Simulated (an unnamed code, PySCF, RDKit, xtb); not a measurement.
# AlGeSbHF: a search for the lowest isomer, part 2 of 2

Task: start from the formula AlGeSbHF, draw up candidate structures, narrow them down in stages, and characterise the one that lies lowest at 298.15 K.

xtb, the unnamed code and PySCF; isolated molecules. Earlier steps stand in the parts before.

## Step 11: c590a at MP2/def2-TZVPP

File input.yaml:

```yaml
crystal:
  periodic: [false, false, false]
  atoms:
    - {symbol: Al, position_ang: [-0.263435, -0.963277, -0.596154]}
    - {symbol: F, position_ang: [-0.603335, -0.305246, -2.083388]}
    - {symbol: Ge, position_ang: [0.607885, -0.532611, 1.900613]}
    - {symbol: Sb, position_ang: [-0.133339, -2.853560, 0.985917]}
    - {symbol: H, position_ang: [0.303715, 0.355953, 0.387720]}
basis:
  gaussian:
    orbitals: def2-TZVPP
correlation:
  method: mp2
  frozen_orbitals: {Ge: 9, Sb: 4, H: 0, F: 1, Al: 5}
```

Launch:

```sh
$ dft run input.yaml --threads 1 --pin off --max-ram 2610MiB --events-out events.jsonl --progress --plain --runs-dir runs
```

The program printed:

```text
Warning: RAYON_NUM_THREADS=1 ignored (pool sized by the plan → 1); use --threads N
Functional definition: HF
  name "HF"
  exchange = exact_x
  correlation = 0
1331 factors; integrals over basis functions are off by at most 8.1e-4 eV
mean field evaluation 1: about -72290.1700 eV, gradient 3.2e1 eV
mean field evaluation 2: about -72290.3734 eV, gradient 3.2e1 eV
mean field evaluation 4: about -72292.7111 eV, gradient 2.6e0 eV
mean field evaluation 8: about -72292.7830 eV, gradient 4.4e-1 eV
mean field evaluation 16: about -72292.7851 eV, gradient 2.7e-6 eV
mean field -72292.78512944 eV, -2656.7108516974 hartree, gradient 2.7e-6 eV, S^2 0.000000; 0 other end points of the search recorded, 0 dependent functions left out; unrestricted orbitals would lower it
19 core orbitals not correlated: weight in the atoms' cores, before any rotation towards them, 1.000 or more for the frozen orbitals, at most 0.000 for the correlated occupied ones
reference -72292.78512944 eV, -2656.7108516974 hartree; 20, 20 occupied and 146, 146 virtual orbitals, 1331 factors
second order -24.66563527 eV of doubles, -0.00000000 eV of singles
Total energy: -72317.45076472 eV, -2657.6172970747 hartree
```

Run time: 8.4 s. Hardware: 1 thread of Arm Neoverse V2, shared host.

## Step 12: c522ar at CCSD(T)/def2-SVP

File input.yaml:

```yaml
crystal:
  periodic: [false, false, false]
  atoms:
    - symbol: Al
      position_ang: [-0.949697, -0.945168, 0.956195]
    - symbol: F
      position_ang: [-1.778199, -0.406241, 2.291113]
    - symbol: Ge
      position_ang: [0.906875, -0.461510, -0.399170]
    - symbol: Sb
      position_ang: [-0.497711, -2.498577, -0.991080]
    - symbol: H
      position_ang: [2.145175, -0.082279, -1.248215]
basis:
  gaussian:
    orbitals: def2-SVP
correlation:
  method: ccsd_t
  frozen_orbitals: {Ge: 9, Sb: 4, H: 0, F: 1, Al: 5}
```

Launch:

```sh
$ dft run input.yaml --threads 1 --pin off --max-ram 2610MiB --events-out events.jsonl --progress --plain --runs-dir runs
```

The program printed (excerpt; [...] marks lines left out):

```text
Warning: RAYON_NUM_THREADS=1 ignored (pool sized by the plan → 1); use --threads N
[... 2 set-up lines as earlier in the session ...]
[...]
985 factors; integrals over basis functions are off by at most 1.2e-3 eV
[...]
mean field -72279.21066827 eV, -2656.2119994502 hartree, gradient 3.0e-6 eV, S^2 0.000000; 0 other end points of the search recorded, 0 dependent functions left out; unrestricted orbitals would lower it
19 core orbitals not correlated: weight in the atoms' cores, before any rotation towards them, 1.000 or more for the frozen orbitals, at most 0.000 for the correlated occupied ones
reference -72279.21066827 eV, -2656.2119994502 hartree; 20, 20 occupied and 56, 56 virtual orbitals, 985 factors
second order -15.75246048 eV of doubles, -0.00000000 eV of singles
cycle   1  -15.42636464 eV  change    3.3e-1 eV  update   1.2e-1
[...]
cycle  10  -16.01633445 eV  change   -1.9e-6 eV  update   2.6e-5
perturbative correction -0.59741355 eV, -0.0219545431 hartree
Total energy: -72295.82441627 eV, -2656.8225434282 hartree
```

Run time: 11 s. Hardware: 1 thread of Arm Neoverse V2, shared host.

For c590a, c522ar, c086ar the log finds that unrestricted Hartree-Fock orbitals lie lower, a sign to watch the closed-shell reference there.

## Step 13: Free energies and the winner

Energies in kcal/mol from c590a; G adds the thermal terms to the CCSD(T)/def2-SVP + MP2/def2-TZVPP - MP2/def2-SVP energy.

```csv
label,SMILES,spin,PBE0-D3(BJ)/def2-SVP,HF/def2-SVP,MP2/def2-SVP,CCSD(T)/def2-SVP + MP2/def2-TZVPP - MP2/def2-SVP,G,share at equilibrium,T1
c590a,[F][Al]1[H][Ge][Sb]1 ‡,singlet,0.0,0.0,0.0,0.0,0.0,100.0 %,0.015
c522ar,[F][Al]1[GeH]=[Sb]1,singlet,7.7,6.7,4.9,7.8,7.6,< 0.1 %,0.014
c086ar,[F][AlH][Ge]#[Sb],singlet,18.2,11.7,5.6,11.1,9.5,< 0.1 %,0.016
```

‡ marks the bonded skeleton alone, with all bonds drawn single: no Lewis structure was assigned that passes a check against the bond lengths.

Lowest found: c590a, `[F][Al]1[H][Ge][Sb]1` ‡, a singlet of point group Cs. Bond lengths: Al1–F2 1.661 Å, Al1–Sb4 2.468 Å, Ge3–Sb4 2.602 Å, Al1–H5 1.741 Å. Angles: F2–Al1–Sb4 152.6°, Al1–Sb4–Ge3 63.7°, F2–Al1–H5 105.8°, Sb4–Al1–H5 101.6°. H5 bridges Al1 and Ge3 (1.741 and 1.781 Å).

```xyz
5

Al   -0.2634   -0.9633   -0.5962
F    -0.6033   -0.3052   -2.0834
Ge    0.6079   -0.5326    1.9006
Sb   -0.1333   -2.8536    0.9859
H     0.3037    0.3560    0.3877
```

‡ marks the bonded skeleton alone, with all bonds drawn single: no Lewis structure was assigned that passes a check against the bond lengths.

## Step 14: Density, orbitals and dipole (PBE0/def2-TZVPD)

File input.yaml:

```yaml
crystal:
  periodic: [false, false, false]
  atoms:
    - {symbol: Al, position_ang: [-0.263435, -0.963277, -0.596154]}
    - {symbol: F, position_ang: [-0.603335, -0.305246, -2.083388]}
    - {symbol: Ge, position_ang: [0.607885, -0.532611, 1.900613]}
    - {symbol: Sb, position_ang: [-0.133339, -2.853560, 0.985917]}
    - {symbol: H, position_ang: [0.303715, 0.355953, 0.387720]}
basis:
  gaussian:
    orbitals: def2-TZVPD
hamiltonian:
  xc: {name: PBE0}
output: {forces: true, orbitals: {seedname: orbitals}}
```

Launch:

```sh
$ dft run input.yaml --threads 1 --pin off --max-ram 2610MiB --events-out events.jsonl --progress --plain --runs-dir runs
```

The program printed (excerpt; [...] marks lines left out):

```text
Warning: RAYON_NUM_THREADS=1 ignored (pool sized by the plan → 1); use --threads N
[... 2 set-up lines as earlier in the session ...]
[...]
1451 factors; their error is unknown
[...]
mean field -72377.56708535 eV, -2659.8265311097 hartree, gradient 5.8e-5 eV, S^2 0.000000; 0 other end points of the search recorded, 0 dependent functions left out
[...]
reference -72377.56712091 eV, -2659.8265324163 hartree; 39, 39 occupied and 163, 163 virtual orbitals, 1451 factors
Total energy: -72377.56712091 eV, -2659.8265324163 hartree
Atom 0 at    -0.263435    -0.963277    -0.596154 Å, force    -0.082899     0.155933    -0.361026 eV/Å
Atom 1 at    -0.603335    -0.305246    -2.083388 Å, force     0.089458    -0.160125     0.384248 eV/Å
Atom 2 at     0.607885    -0.532611     1.900613 Å, force    -0.030562    -0.033573    -0.075351 eV/Å
Atom 3 at    -0.133339    -2.853560     0.985917 Å, force     0.016729     0.052422     0.020668 eV/Å
Atom 4 at     0.303715     0.355953     0.387720 Å, force     0.007275    -0.014658     0.031462 eV/Å
Dipole moment:     0.073379    -0.000799     0.233945 e Å
```

It took 14 s on 1 thread of Arm Neoverse V2, shared host; peak memory 0.63 GiB.

## Step 15: Frequencies after a tight-binding relaxation (GFN2-xTB)

File start.xyz:

```xyz
5
c590a
Al    -0.263435    -0.963277    -0.596154
F     -0.603335    -0.305246    -2.083388
Ge     0.607885    -0.532611     1.900613
Sb    -0.133339    -2.853560     0.985917
H      0.303715     0.355953     0.387720
```

Launch:

```sh
$ xtb start.xyz --gfn 2 --ohess tight
```

The program printed (excerpt; [...] marks lines left out):

```text
* xtb version 6.7.1
[...]
          :  # basis functions                  35          :
[...]
          :  # electrons                        20          :
[...]
          :  Hamiltonian                  GFN2-xTB          :
[...]
          :  net charge                          0          :
          :  unpaired electrons                  0          :
[...]
   *** convergence criteria satisfied after 19 iterations ***
[...]
   *** GEOMETRY OPTIMIZATION CONVERGED AFTER 41 ITERATIONS ***
[...]
   *** convergence criteria satisfied after 3 iterations ***
[...]
         ::                     SUMMARY                     ::
         :::::::::::::::::::::::::::::::::::::::::::::::::::::
         :: total energy             -10.564469125102 Eh    ::
         :: gradient norm              0.000180341200 Eh/a0 ::
         :: HOMO-LUMO gap              1.276142169407 eV    ::
         ::.................................................::
         :: SCC energy               -10.595078764141 Eh    ::
         :: -> isotropic ES            0.035669816706 Eh    ::
         :: -> anisotropic ES         -0.000616632669 Eh    ::
         :: -> anisotropic XC         -0.006090251374 Eh    ::
         :: -> dispersion             -0.004315755132 Eh    ::
         :: repulsion energy           0.030609639039 Eh    ::
         :: add. restraining           0.000000000000 Eh    ::
         :: total charge              -0.000000000000 e     ::
         :::::::::::::::::::::::::::::::::::::::::::::::::::::
[...]
        10        2.0000           -0.3341052              -9.0915 (HOMO)
        11                         -0.2872078              -7.8153 (LUMO)
[...]
     #   Z          covCN         q      C6AA      α(0)
     1  13          3.291     0.334    94.132    19.771
     2   9          0.672    -0.284    12.155     4.116
     3  32          1.839     0.058   256.234    33.445
     4  51          1.830     0.100   413.002    39.799
     5   1          0.880    -0.209    11.527     5.315
[...]
          | TOTAL ENERGY              -10.564469124707 Eh   |
          | TOTAL ENTHALPY            -10.547298278063 Eh   |
          | TOTAL FREE ENERGY         -10.588691533050 Eh   |
          | GRADIENT NORM               0.000179879065 Eh/α |
[...]
```

## Step 16: Electronic excitations (TD-PBE0/def2-SVPD)

An in-house driver calls PySCF's response routines at TD-PBE0/def2-SVPD; it has no typed input.

The program printed:

```text
coarse grid: 29568 points
cycle   1  E = -2656.7275870657  dE = -2.335e+01  |g| = 2.926e+00  |ddm| = 1.342e+01
cycle   2  E = -2608.1595035794  dE =  4.857e+01  |g| = 1.397e+01  |ddm| = 2.662e+01
cycle   3  E = -2655.5543469412  dE = -4.739e+01  |g| = 2.553e+00  |ddm| = 2.380e+01
cycle   4  E = -2658.3359718986  dE = -2.782e+00  |g| = 1.362e+00  |ddm| = 5.516e+00
cycle   5  E = -2659.2502177569  dE = -9.142e-01  |g| = 5.098e-01  |ddm| = 3.354e+00
cycle   6  E = -2659.3420336622  dE = -9.182e-02  |g| = 1.911e-01  |ddm| = 9.832e-01
cycle   7  E = -2659.3531103140  dE = -1.108e-02  |g| = 8.896e-02  |ddm| = 4.516e-01
cycle   8  E = -2659.3563021430  dE = -3.192e-03  |g| = 2.012e-02  |ddm| = 1.735e-01
cycle   9  E = -2659.3564861016  dE = -1.840e-04  |g| = 3.519e-03  |ddm| = 4.314e-02
cycle  10  E = -2659.3564881207  dE = -2.019e-06  |g| = 2.086e-03  |ddm| = 6.163e-03
final grid: 55952 points
cycle  11  E = -2659.3564422623  dE =  7.134e-06  |g| = 4.387e-03  |ddm| = 1.180e-02
cycle  12  E = -2659.3564051282  dE =  3.713e-05  |g| = 1.003e-02  |ddm| = 2.535e-02
cycle  13  E = -2659.3564514415  dE = -4.631e-05  |g| = 6.594e-04  |ddm| = 1.776e-02
cycle  14  E = -2659.3564515888  dE = -1.473e-07  |g| = 1.197e-04  |ddm| = 1.088e-03
cycle  15  E = -2659.3564515942  dE = -5.426e-09  |g| = 9.507e-06  |ddm| = 1.873e-04
cycle  16  E = -2659.3564515943  dE = -4.547e-11  |g| = 7.671e-06  |ddm| = 3.575e-05
converged SCF energy = -2659.3564515943

Static polarisability (au): isotropic 114.404, principal 85.201 116.270 141.742

Singlet excitations
state   eV       nm        f      main configurations
  1   2.4543    505.2   0.00105   H->L 0.99
  2   3.2156    385.6   0.01243   H->L+1 0.78, H-1->L 0.20
  3   3.3088    374.7   0.02181   H-1->L+1 0.99
  4   3.4147    363.1   0.04163   H-1->L 0.69, H->L+1 0.20
  5   3.6945    335.6   0.00183   H-2->L 0.99
  6   4.1720    297.2   0.00143   H->L+2 0.99
  7   4.4377    279.4   0.00020   H-2->L+1 0.77, H-1->L+2 0.21
  8   4.6348    267.5   0.07939   H-1->L+2 0.69, H-2->L+1 0.20

Triplet excitations (Tamm-Dancoff, eV): 1.8083 1.8612 2.7239
```

The roots found:

```csv
excited state,energy (eV),strength
1,2.454,0.0010
2,3.216,0.0124
3,3.309,0.0218
4,3.415,0.0416
5,3.695,0.0018
6,4.172,0.0014
7,4.438,0.0002
8,4.635,0.0794
```

## Step 17: The cation at the same geometry (PBE0/def2-TZVPD)

Changes to input.yaml since step 14:

```diff
@@ -9,6 +9,5 @@
 basis:
-  gaussian:
-    orbitals: def2-TZVPD
-hamiltonian:
-  xc: {name: PBE0}
-output: {forces: true, orbitals: {seedname: orbitals}}
+  gaussian: {orbitals: def2-TZVPD}
+total_charge: 1
+magnetization: {spin_polarized: true, initial_magnetization: 1}
+hamiltonian: {xc: {name: PBE0}}
```

Launch:

```sh
$ dft run input.yaml --threads 1 --pin off --max-ram 2610MiB --events-out events.jsonl --progress --plain --runs-dir runs
```

The program printed:

```text
Warning: RAYON_NUM_THREADS=1 ignored (pool sized by the plan → 1); use --threads N
[... 2 set-up lines as earlier in the session ...]
  parameter a = 0.25
  parameter kappa = 0.804
  parameter beta = 0.06672455060314922
  exchange = (1 - a)*pbe_x(kappa = kappa, mu = beta*pi^2/3) + a*exact_x
  correlation = pbe_c(beta = beta)
1451 factors; their error is unknown
mean field evaluation 1: about -72358.7417 eV, gradient 5.6e1 eV
mean field evaluation 2: about -72059.6255 eV, gradient 1.8e2 eV
mean field evaluation 4: about -72367.9531 eV, gradient 1.4e1 eV
mean field evaluation 8: about -72368.8973 eV, gradient 5.0e-1 eV
mean field evaluation 16: about -72369.3072 eV, gradient 9.7e-3 eV
mean field evaluation 32: about -72369.3072 eV, gradient 2.1e-5 eV
mean field -72369.30722424 eV, -2659.5229868127 hartree, gradient 9.8e-6 eV, S^2 0.758963; 7 other end points of the search recorded, 0 dependent functions left out
reference -72369.30725935 eV, -2659.5229881027 hartree; 39, 38 occupied and 163, 164 virtual orbitals, 1451 factors
Total energy: -72369.30725935 eV, -2659.5229881027 hartree
```

Wall time 75 s (1 thread of Arm Neoverse V2, shared host); peak memory 1.2 GiB.

Difference from the parent: 8.26 eV.

## Step 18: The anion at the same geometry (PBE0/def2-TZVPD)

File input.yaml:

```yaml
crystal:
  periodic: [false, false, false]
  atoms:
    - symbol: Al
      position_ang: [-0.263435, -0.963277, -0.596154]
    - symbol: F
      position_ang: [-0.603335, -0.305246, -2.083388]
    - symbol: Ge
      position_ang: [0.607885, -0.532611, 1.900613]
    - symbol: Sb
      position_ang: [-0.133339, -2.853560, 0.985917]
    - symbol: H
      position_ang: [0.303715, 0.355953, 0.387720]
basis:
  gaussian: {orbitals: def2-TZVPD}
total_charge: -1
magnetization: {spin_polarized: true, initial_magnetization: 1}
hamiltonian: {xc: {name: PBE0}}
scf: {lower_state_search: "off"}
```

Launch:

```sh
$ dft run input.yaml --threads 1 --pin off --max-ram 2610MiB --events-out events.jsonl --progress --plain --runs-dir runs
```

The program printed (excerpt; [...] marks lines left out):

```text
Warning: RAYON_NUM_THREADS=1 ignored (pool sized by the plan → 1); use --threads N
[... 2 set-up lines as earlier in the session ...]
[...]
1451 factors; their error is unknown
[...]
mean field -72378.74008825 eV, -2659.8696381711 hartree, gradient 8.2e-6 eV, S^2 0.765852; 0 other end points of the search recorded, 0 dependent functions left out
reference -72378.74012399 eV, -2659.8696394845 hartree; 40, 39 occupied and 162, 163 virtual orbitals, 1451 factors
Total energy: -72378.74012399 eV, -2659.8696394845 hartree
Checks for a lower state left out: stability, starts, cluster_reference, orbital_swaps, neighbouring_geometries, increment
```

Run time: 13 s. Hardware: 1 thread of Arm Neoverse V2, shared host; peak memory 0.65 GiB.

Parent less the species with the added electron: 1.17 eV.

## Step 19: The triplet at the same geometry (PBE0/def2-TZVPD)

File input.yaml:

```yaml
crystal:
  periodic: [false, false, false]
  atoms:
    - {symbol: Al, position_ang: [-0.263435, -0.963277, -0.596154]}
    - {symbol: F, position_ang: [-0.603335, -0.305246, -2.083388]}
    - {symbol: Ge, position_ang: [0.607885, -0.532611, 1.900613]}
    - {symbol: Sb, position_ang: [-0.133339, -2.853560, 0.985917]}
    - {symbol: H, position_ang: [0.303715, 0.355953, 0.387720]}
basis:
  gaussian: {orbitals: def2-TZVPD}
hamiltonian: {xc: {name: PBE0}}
magnetization: {spin_polarized: true, initial_magnetization: 2}
```

Launch:

```sh
$ dft run input.yaml --threads 1 --pin off --max-ram 2610MiB --events-out events.jsonl --progress --plain --runs-dir runs
```

The program printed (excerpt; [...] marks lines left out):

```text
Warning: RAYON_NUM_THREADS=1 ignored (pool sized by the plan → 1); use --threads N
[... 7 set-up lines as earlier in the session ...]
1451 factors; their error is unknown
mean field evaluation 1: about -72372.7022 eV, gradient 2.9e1 eV
mean field evaluation 2: about -72367.0346 eV, gradient 5.3e1 eV
mean field evaluation 4: about -72375.3167 eV, gradient 1.9e0 eV
mean field evaluation 8: about -72375.3332 eV, gradient 1.5e-1 eV
mean field evaluation 16: about -72375.7431 eV, gradient 2.3e-3 eV
mean field evaluation 32: about -72375.7902 eV, gradient 2.0e-2 eV
mean field evaluation 64: about -72375.7431 eV, gradient 3.9e-2 eV
mean field -72375.78994089 eV, -2659.7612222552 hartree, gradient 2.7e-6 eV, S^2 2.009270; 5 other end points of the search recorded, 0 dependent functions left out
reference -72375.78997900 eV, -2659.7612236558 hartree; 40, 38 occupied and 162, 164 virtual orbitals, 1451 factors
Total energy: -72375.78997900 eV, -2659.7612236558 hartree
```

It took 93 s on 1 thread of Arm Neoverse V2, shared host; peak memory 1.2 GiB.

It lies 1.78 eV above the singlet.

## Step 20: Outcome

What follows sums up all 2 parts.

| quantity | value |
| --- | --- |
| lowest structure found | hydrogen-bridged, singlet, Cs |
| next finalist | [F][Al]1[GeH]=[Sb]1, singlet, 7.6 kcal/mol higher in G |
| share at equilibrium, among the finalists | 100.0 % |
| funnel | 58 starts, 18 minima at GFN2-xTB, 7 screening runs, 2 rescued, 5 relaxed, 3 ranked |
| harmonic wavenumbers, lowest and highest (PBE0-D3(BJ)/def2-SVP) | 133 and 1355 cm⁻¹ |
| rotational constants, same geometry | 0.05487, 0.04824, 0.02567 cm⁻¹ |
| dipole moment (PBE0/def2-TZVPD) | 1.18 D |
| HOMO energy (PBE0/def2-TZVPD) | -6.44 eV |
| LUMO energy (PBE0/def2-TZVPD) | -2.77 eV |
| HOMO–LUMO gap (PBE0/def2-TZVPD) | 3.67 eV |
| lowest excitation (TD-PBE0/def2-SVPD) | 2.45 eV (f = 0.001) |
| strongest of the states computed, same level | 4.63 eV (f = 0.079) |
| lowest triplet excitation, same level, Tamm-Dancoff | 1.81 eV |
| vertical ionisation energy | 8.26 eV |
| vertical electron affinity | 1.17 eV |
| vertical triplet less singlet | +1.78 eV |

a hydrogen-bridged structure, in which H5 bridges Al1 and Ge3 (1.741 and 1.781 Å) comes out lowest. Among the finalists first place is clear (7.6 kcal/mol); structures outside the list aren't covered. PBE0-D3(BJ)/def2-SVP, HF/def2-SVP and MP2/def2-SVP already put its bonding pattern lowest among the structures in one piece. Spin-orbit coupling, which matters for elements this heavy, is left out. The search is not exhaustive (a finite list of starts, one conformer a finalist), so a lower isomer can't be ruled out.
